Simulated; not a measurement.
# Ga3W2F: what a guessed cell relaxes into, part 2 of 2

The task: take a trial cell of Ga3W2F to zero force and stress.

DFT PBE, scalar-relativistic, plane waves, PAW. The steps go on from the part before.

**4. Final relaxation**

The end of the coarse run is made exact in the group found at a tolerance of 0.06 Å and reduced to its primitive cell.

File input.yaml:

```yaml
crystal:
  lattice:
    - [4.7531206217, 0.0, 0.0]
    - [0.0, 4.7531206217, 0.0]
    - [0.0, 0.0, 7.3280249439]
  atoms:
    - { symbol: Ga, position: [0.5, 0.0, 0.0] }
    - { symbol: Ga, position: [0.0, 0.5, 0.0] }
    - { symbol: Ga, position: [0.5, 0.5, 0.0] }
    - { symbol: W, position: [0.5, 0.5, 0.6402055562], spin: 0.15 }
    - { symbol: W, position: [0.5, 0.5, 0.3597944438], spin: 0.15 }
    - { symbol: F, position: [0.0, 0.0, 0.5] }
basis:
  ecutwfc: 420
kpoints:
  mp_grid: { grid: [8, 8, 6] }
hamiltonian:
  xc: pbe
scf:
  occupations: { method: gaussian, width: 0.1 }
output:
  forces: true
  stress: true
  eigenvalues: true
  populations: true
magnetization:
  spin_polarized: true
relax:
  adjacent_minimum: "off"
  f_tol: 0.01
  max_steps: 80
  cell: { stress_tol: 0.05 }
```

On the command line:

```
> dft run input.yaml --threads 1 --pin off --max-ram 2560MiB --backend cpu --events-out ev --progress --plain --runs-dir out
```

Output (excerpt; [...] marks lines left out):

```text
Warning: RAYON_NUM_THREADS=1 ignored (pool sized by the plan → 1); use --threads N
[...]
Pseudopotentials: kind: paw
Pseudopotential: Ga, paw, valence charge 13, recommended cutoff 420 eV (normal), Ga.paw
Pseudopotential: W, paw, valence charge 14, recommended cutoff 420 eV (normal), W.paw
Pseudopotential: F, paw, valence charge 7, recommended cutoff 420 eV (normal), F.paw
Functional definition: PBE
[...]
Crystal: 6 atoms, lattice volume = 165.556 Å³
Basis set: ecut = 420 eV, 3241 PW (Γ), exchange–correlation on 64×64×100 points (8 copies of the dense FFT grid, shifted against one another)
Bands: 45, of which v1, the nominal top of the filled ones, is band 37 counted from 1 (36 counted from 0)
Symmetry: 16 space group operations
Space group: P4/mmm (ITA 123), of the structure as read, at distance tolerance 5.5e-5 Å
[...]
  cell:  # Å, volume = 168.8533 Å³
    - [4.824533266369602, 3.334272676768148e-34, 1.4170658876264629e-33]
    - [1.667136338384074e-34, 4.824533266369602, 4.167840845960185e-35]
    - [2.570272804941176e-34, 6.42568201235294e-35, 7.2543559501633315]
  atoms:
    - { symbol: Ga, position: [0.5, -1.575595643125132e-34, -2.1382117680737565e-50] }
    - { symbol: Ga, position: [1.8508129489328913e-33, 0.5, 3.3409558876152446e-52] }
    - { symbol: Ga, position: [0.5, 0.5, -2.1382117680737565e-50] }
    - { symbol: W, position: [0.5, 0.5, 0.6421688175155904] }
    - { symbol: W, position: [0.5, 0.5, 0.3578311824844093] }
    - { symbol: F, position: [-1.0298195278991006e-33, 2.4889939796235238e-34, 0.5] }
--- Löwdin populations: 6 sites ---
  site symbol       q [e]    m [muB]
     0     Ga     12.9270     0.0049
     1     Ga     12.9270     0.0049
     2     Ga     13.5650    -0.0014
     3      W     13.3603     0.3667
     4      W     13.3603     0.3667
     5      F      7.6261     0.1133
  spilling = 0.003167 (of n_electrons = 74.000000)
```

It took 15 min on 1 thread of Intel Xeon at 2.50GHz (Skylake/Cascade Lake), shared host; peak memory 0.92 GiB.

Step by step:

```
step  E - E(step 1) (eV/cell)  largest force component (eV/Å)  pressure (GPa)  volume (Å³)
   1                   0.0000                          0.5124            0.55       165.56
   2                  -0.0152                          0.2357            0.10       166.13
   3                  -0.0189                          0.0945            0.08       167.46
   4                  -0.0191                          0.0021           -0.01       168.85
   5                  -0.0217                          0.0020            0.01       168.85
```

Step 1 is the start. Step 5 repeats the geometry before it on a plane-wave basis chosen anew for that cell, so its energy need not be comparable with the rows above.

|  | before | after | change |
| --- | --- | --- | --- |
| a (Å) | 4.753 | 4.825 | +1.5 % |
| b (Å) | 4.753 | 4.825 | +1.5 % |
| c (Å) | 7.328 | 7.254 | -1.0 % |
| volume (Å³/atom) | 27.59 | 28.14 | +2.0 % |
| shortest distance (Å) | 2.055 | 2.063 | +0.4 % |
| space group (0.01 Å) | P4/mmm | P4/mmm | same |

The run keeps the 16 symmetry operations of the start, so it could not have lowered the symmetry.

Site by site:

```csv
atom,moment in the atom's sphere (μB),Löwdin electrons
Ga1,0.00,12.93
Ga2,0.00,12.93
Ga3,0.00,13.57
W4,0.15,13.36
W5,0.15,13.36
F6,0.11,7.63
```

The Löwdin counts miss 0.23 of the 74 electrons, which the atomic orbitals do not span, so they are no charges.

**5. Results**

The summary covers parts 1 to 2. Changes of volume or cell count from the first structure of part 1.

```
                                                              quantity                                                                      value
                                symmetry at the end (tolerance 0.05 Å)                                               space group P4/mmm (No. 123)
                                                     conventional cell  a = 4.825 Å, b = 4.825 Å, c = 7.254 Å, α = 90.00°, β = 90.00°, γ = 90.00°
                                                                volume                                                              28.14 Å³/atom
energy over the elements (uncorrected; H, N, O, F and Cl as molecules)                                                              +1.67 eV/atom
                                                       gap on the mesh                                                               none (metal)
                                                          total moment                                                               0.86 μB/cell
```

What this shows: The space group P4/mmm (No. 123) is kept, and the volume per atom grows by 72.0 % from the first guess. The formation energy is positive, so the separate elements lie lower. No finished test with a distortion of lower symmetry is shown, so the end may be a saddle point. Spin-orbit coupling is left out for W. Other magnetic orders were not searched.
